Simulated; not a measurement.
# SnC2: lattice vibrations and screening, part 2 of 4

Aim: for SnC2, relax the cell, relax to small forces and stress, compute the phonons at Γ and, if it has a gap, its response to an electric field and read the electric field gradients at the nuclei.

DFT PBEsol, scalar-relativistic, plane waves, PAW. This is a trial structure built by rule; it need not be a known or stable form of this composition.

### 4 Full relaxation

The input, input.yaml:

```yaml
crystal:
  lattice:
    - [-1.6992811195, 2.1540363989, 2.8159806302]
    - [1.6992811195, -2.1540363989, 2.8159806302]
    - [1.6992811195, 2.1540363989, -2.8159806302]
  atoms:
    - { symbol: Sn, position: [0.0, 0.0, 0.0] }
    - { symbol: C, position: [0.3454717013, 0.5, 0.8454717013] }
    - { symbol: C, position: [0.6545282987, 0.5, 0.1545282987] }
basis:
  ecutwfc: 420
kpoints:
  mp_grid: { grid: [16, 16, 16] }
hamiltonian:
  xc: pbesol
scf:
  occupations: { method: gaussian, width: 0.1 }
output:
  forces: true
  stress: true
  eigenvalues: true
relax:
  adjacent_minimum: "off"
  f_tol: 0.005
  max_steps: 80
  cell: { stress_tol: 0.05 }
```

Output:

```text
Warning: RAYON_NUM_THREADS=1 ignored (pool sized by the plan → 1); use --threads N
Engine: dft, aarch64-unknown-linux-gnu
Pseudopotentials: kind: paw
Pseudopotential: Sn, paw, valence charge 14, recommended cutoff 420 eV (normal), Sn.paw
Pseudopotential: C, paw, valence charge 4, recommended cutoff 420 eV (normal), C.paw
Functional definition: PBEsol
  exchange = pbesol_x
  correlation = pbesol_c
Crystal: 3 atoms, lattice volume = 41.229 Å³
Basis set: ecut = 420 eV, 827 PW (Γ), exchange–correlation on 54×54×54 points (8 copies of the dense FFT grid, shifted against one another)
Bands: 15, of which v1, the nominal top of the filled ones, is band 11 counted from 1 (10 counted from 0)
Symmetry: 8 space group operations
Space group: Immm (ITA 71), of the structure as read, at distance tolerance 3.5e-5 Å
k-points: 621 of 4096
Non-local potential: Sn, projectors of the file, l = 0: 2, l = 1: 2, l = 2: 2, l = 3: 2
Non-local potential: C, projectors of the file, l = 0: 2, l = 1: 2, l = 2: 1
PAW form: soft (Blöchl's): semilocal exchange-correlation on the pseudo side does not see the compensation charge
PAW frozen core: Sn, regenerated for the run's functional, and the local potential with it (the file was generated under x = pbe(κ = 0.804, μ = 0.2195149727645171), c = pbe(β = 0.06672455060314922))
PAW frozen core: C, regenerated for the run's functional, and the local potential with it (the file was generated under x = pbe(κ = 0.804, μ = 0.2195149727645171), c = pbe(β = 0.06672455060314922))
PAW one-centre angular grid: Sn, 590 points (default); XC on 64 Gauss nodes
PAW one-centre angular grid: C, 110 points (default); XC on 64 Gauss nodes
Initial density: superposition of atomic densities (neutral atoms: chi_scale 0, normalization atom), corrected by the library's trained network
Initial wavefunctions: pseudopotential atomic-orbital guess
Functional: x = pbesol(κ = 0.804, μ = 0.12345679012345678), c = pbesol(β = 0.046)
SCF iter   1: F=—  HF=-6439.538066 eV  |F-HF|=—  |Δ(HF+E_count)|=         —  Δρ=6.88e-3  dr2=1.54e-2  ethr=1.77e-3  ⟨swp⟩=5.5  Hψ=51396  notcnv=0
preconditioner: auto → Kerker (q_TF=auto, 2.457 Å⁻¹)  [metal: Δε(μ)=0.006 eV  Ē_g=17.417 eV  σ=0.100 eV  W_gap=0.04  n_scr=14 (ndim 8)  ℏωp=27.1 eV  f_vac=0.000  D(μ)=0.95/eV (n_scr^D=4)]
SCF iter   2: F=—  HF=-6439.533607 eV  |F-HF|=—  |Δ(HF+E_count)|=   4.46e-3  Δρ=3.66e-3  dr2=4.14e-3  ethr=7.02e-5  ⟨swp⟩=1.0  Hψ=14287  notcnv=0
SCF iter   3: F=—  HF=-6439.532845 eV  |F-HF|=—  |Δ(HF+E_count)|=   7.62e-4  Δρ=6.99e-4  dr2=1.15e-4  ethr=1.88e-5  ⟨swp⟩=2.0  Hψ=16057  notcnv=0
SCF iter   4: F=—  HF=-6439.532873 eV  |F-HF|=—  |Δ(HF+E_count)|=   2.80e-5  Δρ=3.08e-4  dr2=2.96e-5  ethr=5.25e-7  ⟨swp⟩=2.0  Hψ=16021  notcnv=0
SCF iter   5: F=—  HF=-6439.532851 eV  |F-HF|=—  |Δ(HF+E_count)|=   2.24e-5  Δρ=9.93e-5  dr2=3.69e-6  ethr=1.35e-7  ⟨swp⟩=2.1  Hψ=15022  notcnv=0
SCF iter   6: F=—  HF=-6439.532851 eV  |F-HF|=—  |Δ(HF+E_count)|=   1.31e-7  Δρ=3.47e-5  dr2=4.34e-7  ethr=1.68e-8  ⟨swp⟩=2.0  Hψ=15861  notcnv=0
SCF iter   7: F=-6439.532851 eV  HF=-6439.532851 eV  |F-HF|=2.81e-9  |Δ(HF+E_count)|=   8.03e-9  Δρ=7.71e-6  dr2=2.35e-8  ethr=4.55e-10  ⟨swp⟩=6.3  Hψ=41469  notcnv=0
SCF 1 converged in 7 iterations: F = -6439.532851 eV  dr2 = 2.35e-8
relax step   1: F+E_penalty+E_count = -6439.53285090 eV  Δ(F+E_penalty+E_count) = +0.000e0 eV  max|allowed force component| = 4.633e-2 eV/Å  Δτ_max = 0.0000 Å  P = +0.019 GPa  Ω = 41.229 Å³  (7 SCF iters, dr2 threshold 1.00e-7 eV, accepted)
Crystal: 3 atoms, lattice volume = 41.589 Å³
Initial density: handed on by an earlier stage of this run
Initial wavefunctions: those handed on with the density
iter 1 solved again at ethr=1.87e-6 eV; its pass at ethr=3.10e-3 eV (dr2=4.12e-4 eV) is discarded
SCF iter   1: F=—  HF=-6439.533539 eV  |F-HF|=—  |Δ(HF+E_count)|=         —  Δρ=9.26e-4  dr2=3.99e-4  ethr=1.87e-6  ⟨swp⟩=3.6  Hψ=70971  notcnv=0
preconditioner: auto → Kerker (q_TF=auto, 2.454 Å⁻¹)  [metal: Δε(μ)=0.004 eV  Ē_g=17.432 eV  σ=0.100 eV  W_gap=0.02  n_scr=14 (ndim 8)  ℏωp=27.0 eV  f_vac=0.000  D(μ)=0.91/eV (n_scr^D=4)]
SCF iter   2: F=—  HF=-6439.533457 eV  |F-HF|=—  |Δ(HF+E_count)|=   8.18e-5  Δρ=4.66e-4  dr2=1.01e-4  ethr=1.81e-6  ⟨swp⟩=1.3  Hψ=10077  notcnv=0
SCF iter   3: F=—  HF=-6439.533443 eV  |F-HF|=—  |Δ(HF+E_count)|=   1.45e-5  Δρ=1.04e-4  dr2=4.36e-6  ethr=4.59e-7  ⟨swp⟩=2.0  Hψ=12079  notcnv=0
SCF iter   4: F=—  HF=-6439.533444 eV  |F-HF|=—  |Δ(HF+E_count)|=   1.60e-6  Δρ=2.93e-5  dr2=4.31e-7  ethr=1.98e-8  ⟨swp⟩=2.1  Hψ=12761  notcnv=0
SCF iter   5: F=-6439.533444 eV  HF=-6439.533444 eV  |F-HF|=1.58e-8  |Δ(HF+E_count)|=   3.30e-8  Δρ=9.06e-6  dr2=3.46e-8  ethr=1.36e-9  ⟨swp⟩=6.1  Hψ=43254  notcnv=0
SCF 2 converged in 5 iterations: F = -6439.533444 eV  dr2 = 3.46e-8
relax step   2: F+E_penalty+E_count = -6439.53344439 eV  Δ(F+E_penalty+E_count) = -5.935e-4 eV  max|allowed force component| = 1.587e-3 eV/Å  Δτ_max = 0.0021 Å  P = -0.318 GPa  Ω = 41.589 Å³  energy of the carried Pulay correction = -7.158e-4 eV  (5 SCF iters, dr2 threshold 3.00e-7 eV, accepted)
Crystal: 3 atoms, lattice volume = 41.567 Å³
iter 1 solved again at ethr=5.11e-7 eV; its pass at ethr=3.10e-3 eV (dr2=1.12e-4 eV) is discarded
SCF iter   1: F=—  HF=-6439.534209 eV  |F-HF|=—  |Δ(HF+E_count)|=         —  Δρ=6.15e-4  dr2=1.30e-4  ethr=5.11e-7  ⟨swp⟩=2.8  Hψ=69540  notcnv=0
preconditioner: auto → Kerker (q_TF=auto, 2.454 Å⁻¹)  [metal: Δε(μ)=0.007 eV  Ē_g=17.446 eV  σ=0.100 eV  W_gap=0.04  n_scr=14 (ndim 8)  ℏωp=27.0 eV  f_vac=0.000  D(μ)=0.89/eV (n_scr^D=4)]
SCF iter   2: F=—  HF=-6439.534186 eV  |F-HF|=—  |Δ(HF+E_count)|=   2.32e-5  Δρ=3.26e-4  dr2=3.18e-5  ethr=5.11e-7  ⟨swp⟩=1.5  Hψ=10289  notcnv=0
SCF iter   3: F=—  HF=-6439.534181 eV  |F-HF|=—  |Δ(HF+E_count)|=   4.44e-6  Δρ=5.94e-5  dr2=9.74e-7  ethr=1.44e-7  ⟨swp⟩=2.2  Hψ=12102  notcnv=0
SCF iter   4: F=-6439.534181 eV  HF=-6439.534181 eV  |F-HF|=1.15e-8  |Δ(HF+E_count)|=   6.42e-8  Δρ=1.18e-5  dr2=6.08e-8  ethr=1.36e-9  ⟨swp⟩=6.2  Hψ=45537  notcnv=0
SCF 3 converged in 4 iterations: F = -6439.534181 eV  dr2 = 6.08e-8
relax step   3: F+E_penalty+E_count = -6439.53418127 eV  Δ(F+E_penalty+E_count) = -7.369e-4 eV  max|allowed force component| = 1.686e-3 eV/Å  Δτ_max = 0.0000 Å  P = +0.026 GPa  Ω = 41.567 Å³  energy of the carried Pulay correction = -6.710e-4 eV  (4 SCF iters, dr2 threshold 3.00e-7 eV, accepted)
Crystal: 3 atoms, lattice volume = 41.565 Å³
Basis set: ecut = 420 eV, 835 PW (Γ), exchange–correlation on 54×54×54 points (8 copies of the dense FFT grid, shifted against one another)
iter 1 solved again at ethr=3.44e-9 eV; its pass at ethr=3.10e-3 eV (dr2=7.58e-7 eV) is discarded
SCF iter   1: F=—  HF=-6439.534197 eV  |F-HF|=—  |Δ(HF+E_count)|=         —  Δρ=5.84e-5  dr2=6.62e-7  ethr=3.44e-9  ⟨swp⟩=3.0  Hψ=66946  notcnv=0
preconditioner: auto → Kerker (q_TF=auto, 2.454 Å⁻¹)  [metal: Δε(μ)=0.006 eV  Ē_g=17.451 eV  σ=0.100 eV  W_gap=0.03  n_scr=14 (ndim 8)  ℏωp=27.0 eV  f_vac=0.000  D(μ)=0.90/eV (n_scr^D=4)]
SCF iter   2: F=—  HF=-6439.534198 eV  |F-HF|=—  |Δ(HF+E_count)|=   4.19e-7  Δρ=3.30e-5  dr2=2.18e-7  ethr=3.01e-9  ⟨swp⟩=1.0  Hψ=9323  notcnv=0
SCF iter   3: F=-6439.534198 eV  HF=-6439.534198 eV  |F-HF|=3.62e-9  |Δ(HF+E_count)|=   2.56e-8  Δρ=3.83e-6  dr2=8.42e-9  ethr=2.03e-10  ⟨swp⟩=3.7  Hψ=36664  notcnv=0
SCF 4 converged in 3 iterations: F = -6439.534198 eV  dr2 = 8.42e-9
relax step   4: F+E_penalty+E_count = -6439.53419778 eV  Δ(F+E_penalty+E_count) = -1.651e-5 eV  max|allowed force component| = 6.151e-4 eV/Å  Δτ_max = 0.0001 Å  P = +0.007 GPa  Ω = 41.565 Å³  energy of the carried Pulay correction = -6.671e-4 eV  (3 SCF iters, dr2 threshold 4.46e-8 eV, accepted)
Initial wavefunctions: pseudopotential atomic-orbital guess (no wavefunctions were taken with the density)
iter 1 solved again at ethr=2.21e-7 eV; its pass at ethr=3.10e-3 eV (dr2=4.85e-5 eV) is discarded
SCF iter   1: F=—  HF=-6439.534971 eV  |F-HF|=—  |Δ(HF+E_count)|=         —  Δρ=6.18e-5  dr2=2.07e-7  ethr=2.21e-7  ⟨swp⟩=2.4  Hψ=72847  notcnv=0
preconditioner: auto → Kerker (q_TF=auto, 2.454 Å⁻¹)  [metal: Δε(μ)=0.006 eV  Ē_g=17.450 eV  σ=0.100 eV  W_gap=0.03  n_scr=14 (ndim 8)  ℏωp=27.0 eV  f_vac=0.000  D(μ)=0.90/eV (n_scr^D=4)]
SCF iter   2: F=—  HF=-6439.534972 eV  |F-HF|=—  |Δ(HF+E_count)|=   1.40e-6  Δρ=3.30e-5  dr2=5.87e-8  ethr=9.42e-10  ⟨swp⟩=2.6  Hψ=16959  notcnv=0
SCF iter   3: F=—  HF=-6439.534972 eV  |F-HF|=—  |Δ(HF+E_count)|=   2.31e-7  Δρ=2.26e-6  dr2=1.17e-9  ethr=2.67e-10  ⟨swp⟩=2.0  Hψ=13026  notcnv=0
SCF iter   4: F=—  HF=-6439.534972 eV  |F-HF|=—  |Δ(HF+E_count)|=  1.75e-10  Δρ=7.04e-7  dr2=3.23e-10  ethr=5.32e-12  ⟨swp⟩=2.3  Hψ=13778  notcnv=0
SCF iter   5: F=-6439.534972 eV  HF=-6439.534972 eV  |F-HF|=8.19e-12  |Δ(HF+E_count)|=  5.00e-11  Δρ=2.28e-7  dr2=2.93e-11  ethr=1.00e-12  ⟨swp⟩=5.6  Hψ=46663  notcnv=0
SCF 5 converged in 5 iterations: F = -6439.534972 eV  dr2 = 2.93e-11
relax step   5: F+E_penalty+E_count = -6439.53497221 eV  Δ(F+E_penalty+E_count) = -7.744e-4 eV  max|allowed force component| = 1.559e-4 eV/Å  Δτ_max = 0.0000 Å  P = +0.027 GPa  Ω = 41.565 Å³  stress off target by 6.25e-2 GPa  SCF on the basis re-selected at this cell (its energy is not comparable with the rows above)  (5 SCF iters)
basis re-selected at this cell: Δ(F+E_penalty+E_count) = -7.744e-4 eV, ΔP = +0.020 GPa vs the last step (what re-selecting the basis moved, of the pressure what is left beyond the Pulay correction that the steps carried, after the strain that the cell walked since its last selection, with what the two solves' SCF thresholds leave and, on support functions, any second-order correction that the steps lacked; it is no measure of the basis error at this ecutwfc). This SCF's stress stands 6.25e-2 GPa from its target on what of the cell is left free (relax.cell.stress_tol is 5.00e-2 GPa) and its largest allowed force component is 1.56e-4 eV/Å (relax.f_tol is 5.00e-3 eV/Å): not within both, so this SCF does not close the relaxation
Crystal: 3 atoms, lattice volume = 41.599 Å³
iter 1 solved again at ethr=1.62e-8 eV; its pass at ethr=3.10e-3 eV (dr2=3.57e-6 eV) is discarded
SCF iter   1: F=—  HF=-6439.534916 eV  |F-HF|=—  |Δ(HF+E_count)|=         —  Δρ=7.97e-5  dr2=3.13e-6  ethr=1.62e-8  ⟨swp⟩=3.2  Hψ=65049  notcnv=0
preconditioner: auto → Kerker (q_TF=auto, 2.453 Å⁻¹)  [metal: Δε(μ)=0.004 eV  Ē_g=17.448 eV  σ=0.100 eV  W_gap=0.02  n_scr=14 (ndim 8)  ℏωp=27.0 eV  f_vac=0.000  D(μ)=0.89/eV (n_scr^D=4)]
SCF iter   2: F=—  HF=-6439.534916 eV  |F-HF|=—  |Δ(HF+E_count)|=   1.52e-7  Δρ=3.84e-5  dr2=7.15e-7  ethr=1.42e-8  ⟨swp⟩=1.7  Hψ=10497  notcnv=0
SCF iter   3: F=—  HF=-6439.534916 eV  |F-HF|=—  |Δ(HF+E_count)|=   1.11e-7  Δρ=9.32e-6  dr2=3.87e-8  ethr=3.25e-9  ⟨swp⟩=2.1  Hψ=11735  notcnv=0
SCF iter   4: F=-6439.534916 eV  HF=-6439.534916 eV  |F-HF|=3.33e-10  |Δ(HF+E_count)|=   1.35e-8  Δρ=2.07e-6  dr2=2.15e-9  ethr=4.44e-11  ⟨swp⟩=5.2  Hψ=32754  notcnv=0
SCF 6 converged in 4 iterations: F = -6439.534916 eV  dr2 = 2.15e-9
relax step   6: F+E_penalty+E_count = -6439.53491619 eV  Δ(F+E_penalty+E_count) = +5.602e-5 eV  max|allowed force component| = 3.594e-3 eV/Å  Δτ_max = 0.0000 Å  P = -0.005 GPa  Ω = 41.599 Å³  energy of the carried Pulay correction = -6.459e-5 eV  (4 SCF iters, dr2 threshold 9.77e-9 eV, accepted)
iter 1 solved again at ethr=2.24e-7 eV; its pass at ethr=3.10e-3 eV (dr2=4.93e-5 eV) is discarded
SCF iter   1: F=—  HF=-6439.534982 eV  |F-HF|=—  |Δ(HF+E_count)|=         —  Δρ=5.13e-6  dr2=3.18e-9  ethr=2.24e-7  ⟨swp⟩=2.4  Hψ=72811  notcnv=0
eigensolver tolerance schedule: the retry pair's looser diagonalisation over-reported the residual by 15483.72 of it (diagonalisation noise at an unbounded share of the residual, at the tolerance the schedule requests for it); recorded, not acted on — ethr = c·dr2/N_el stays at c = 1.0e-1
preconditioner: auto → Kerker (q_TF=auto, 2.453 Å⁻¹)  [metal: Δε(μ)=0.003 eV  Ē_g=17.448 eV  σ=0.100 eV  W_gap=0.02  n_scr=14 (ndim 8)  ℏωp=27.0 eV  f_vac=0.000  D(μ)=0.89/eV (n_scr^D=4)]
SCF iter   2: F=—  HF=-6439.534982 eV  |F-HF|=—  |Δ(HF+E_count)|=   2.21e-7  Δρ=2.77e-6  dr2=1.35e-9  ethr=1.45e-11  ⟨swp⟩=4.0  Hψ=23790  notcnv=0
SCF iter   3: F=—  HF=-6439.534982 eV  |F-HF|=—  |Δ(HF+E_count)|=   1.58e-9  Δρ=1.35e-6  dr2=5.05e-10  ethr=6.14e-12  ⟨swp⟩=1.0  Hψ=9400  notcnv=0
SCF iter   4: F=—  HF=-6439.534982 eV  |F-HF|=—  |Δ(HF+E_count)|=  5.24e-10  Δρ=3.06e-7  dr2=4.38e-11  ethr=2.30e-12  ⟨swp⟩=2.2  Hψ=12117  notcnv=0
SCF iter   5: F=-6439.534982 eV  HF=-6439.534982 eV  |F-HF|=9.09e-13  |Δ(HF+E_count)|=  2.18e-11  Δρ=7.45e-8  dr2=1.33e-12  ethr=1.00e-12  ⟨swp⟩=6.6  Hψ=41552  notcnv=0
SCF 7 converged in 5 iterations: F = -6439.534982 eV  dr2 = 1.33e-12
relax step   7: F+E_penalty+E_count = -6439.53498174 eV  Δ(F+E_penalty+E_count) = -6.555e-5 eV  max|allowed force component| = 3.622e-3 eV/Å  Δτ_max = 0.0000 Å  P = -0.004 GPa  Ω = 41.599 Å³  stress off target by 2.36e-2 GPa  SCF on the basis re-selected at this cell (its energy is not comparable with the rows above)  (5 SCF iters)
basis re-selected at this cell: Δ(F+E_penalty+E_count) = -6.555e-5 eV, ΔP = +0.002 GPa vs the last step (what re-selecting the basis moved, of the pressure what is left beyond the Pulay correction that the steps carried, after the strain that the cell walked since its last selection, with what the two solves' SCF thresholds leave and, on support functions, any second-order correction that the steps lacked; it is no measure of the basis error at this ecutwfc). This SCF's stress stands 2.36e-2 GPa from its target on what of the cell is left free (relax.cell.stress_tol is 5.00e-2 GPa) and its largest allowed force component is 3.62e-3 eV/Å (relax.f_tol is 5.00e-3 eV/Å): within both
SCF converged after 5 iterations
Free energy (F): -6439.534982 eV
Harris-Foulkes:  -6439.534982 eV  (|F-HF|=9.09e-13)
Internal energy: -6439.530511 eV  (E = F + TS)
E sigma→0 (E₀):  -6439.532747 eV
Entropy (-TS):   -0.004470 eV (-1.490 meV/atom)
Fermi energy:    10.606756 eV
--- Per-component energies (eV) ---
  E_band       = -72.543130
  E_kinetic    = 360.840205
  E_local      = -1046.281368  (includes V_loc(G=0)·N_el)
  E_nonlocal   = 25.817387
  E_hartree    = 585.901129
  E_xc         = -472.087760
  E_vxc        = -212.462248  (∫ρ·V_xc dr)
  E_paw        = -4258.268031  (= ΣΔE_a)
  E_vpaw       = -372.259391  (= ΣTr[D̂ρ^β])
  E_aug_tail   = 0.000014  (compensation charges beyond the density's cutoff)
  E_ewald      = -1635.779129
  E_core_change = 0.327041  (= ΣΔE_core)
  E_smearing   = -0.004470  (= −TS)
  E_closure    = -0.000000  (closes the sum)
  Σ components = -6439.534982   (vs F -6439.534982, Δ=0.00e0)
--- Forces (eV/Å), atoms counted from 1 ---
  atom   1  Sn     0.00000000     0.00000000    -0.00000000
  atom   2  C      0.00000000     0.00362233    -0.00000000
  atom   3  C      0.00000000    -0.00362233     0.00000000
  max |Σ_I F_I| component: 8.67e-19 eV/Å
--- Stress (GPa, compression-positive) ---
        0.002360       0.000000       0.000000
        0.000000      -0.023565      -0.000000
        0.000000      -0.000000       0.009947
  P = ⅓ Tr σ = -0.0038 GPa (-0.038 kbar)
--- Band table (eV; the first three rows and the last of 621) ---
  k-point 0: bands = ["-11.5572", "-11.4436", "-11.4076", "-11.3454", "-11.3317", "-5.6487", "1.6518", "3.5319", "6.7850", "7.2212", "11.1202", "12.8840", "13.2207", "13.3631", "17.1765"]
  k-point 1: bands = ["-11.5528", "-11.4424", "-11.4091", "-11.3503", "-11.3285", "-5.6005", "1.5012", "3.7442", "6.7043", "7.1664", "11.0010", "12.5667", "13.1180", "13.4920", "17.2647"]
  k-point 2: bands = ["-11.5409", "-11.4395", "-11.4129", "-11.3646", "-11.3188", "-5.4572", "1.1994", "4.1904", "6.5272", "7.0040", "10.8162", "11.2050", "13.2670", "14.0746", "17.4778"]
  k-point 620: bands = ["-11.6212", "-11.3850", "-11.3807", "-11.3555", "-11.3296", "-4.3140", "1.6479", "2.2283", "3.0791", "5.9098", "11.7562", "14.0348", "14.5369", "15.2991", "16.0490"]
--- Relaxed structure (5 steps of the walk, 5 accepted, 2 SCFs on fresh bases) ---
  F+E_penalty+E_count = -6439.53498174 eV   max|allowed force component| = 3.622e-3 eV/Å   (the final SCF, on the basis selected at the relaxed cell)
  cell:  # Å, volume = 41.5988 Å³
    - [-1.6922695351450174, 2.147013668904683, 2.862308092068282]
    - [1.6922695351450174, -2.147013668904683, 2.862308092068282]
    - [1.6922695351450174, 2.147013668904683, -2.862308092068282]
  atoms:
    - { symbol: Sn, position: [1.0486148363903224e-21, 2.044192758856709e-34, 1.0486148363906604e-21] }
    - { symbol: C, position: [0.34496213000158077, 0.5, 0.8449621300015809] }
    - { symbol: C, position: [0.6550378699984192, 0.5, 0.1550378699984192] }
```

Run time: 2.2 min. Hardware: 1 thread of an Arm CPU, shared host; peak memory 0.63 GiB.

Relaxation path:

| step | E - E(step 1) (eV/cell) | largest force component (eV/Å) | pressure (GPa) | volume (Å³) |
| --- | --- | --- | --- | --- |
| 1 | 0.0000 | 0.0463 | 0.02 | 41.23 |
| 2 | -0.0006 | 0.0016 | -0.32 | 41.59 |
| 3 | -0.0013 | 0.0017 | 0.03 | 41.57 |
| 4 | -0.0013 | 0.0006 | 0.01 | 41.56 |
| 5 | -0.0021 | 0.0002 | 0.03 | 41.56 |
| 6 | -0.0021 | 0.0036 | -0.01 | 41.60 |
| 7 | -0.0021 | 0.0036 | 0.00 | 41.60 |

Step 1 is the start. Steps 5, 7 each repeat the geometry before them on a plane-wave basis chosen anew, so the energy can jump there without any move.

Lengths and angles in the start's conventional setting:

|  | before | after | change |
| --- | --- | --- | --- |
| a (Å) | 3.399 | 3.385 | -0.4 % |
| b (Å) | 4.308 | 4.294 | -0.3 % |
| c (Å) | 5.632 | 5.725 | +1.6 % |
| volume (Å³/atom) | 13.74 | 13.87 | +0.9 % |
| shortest distance (Å) | 1.331 | 1.331 | 0.0 % |
| space group (0.01 Å) | Immm | Immm | same |

Forces and stress were held to the start's 8 operations: a distortion of lower symmetry was not tested.

The cell was built by a swap of Ca by Sn in CaC2; it need not be the stable form of this composition.

[end of part 2 of 4]
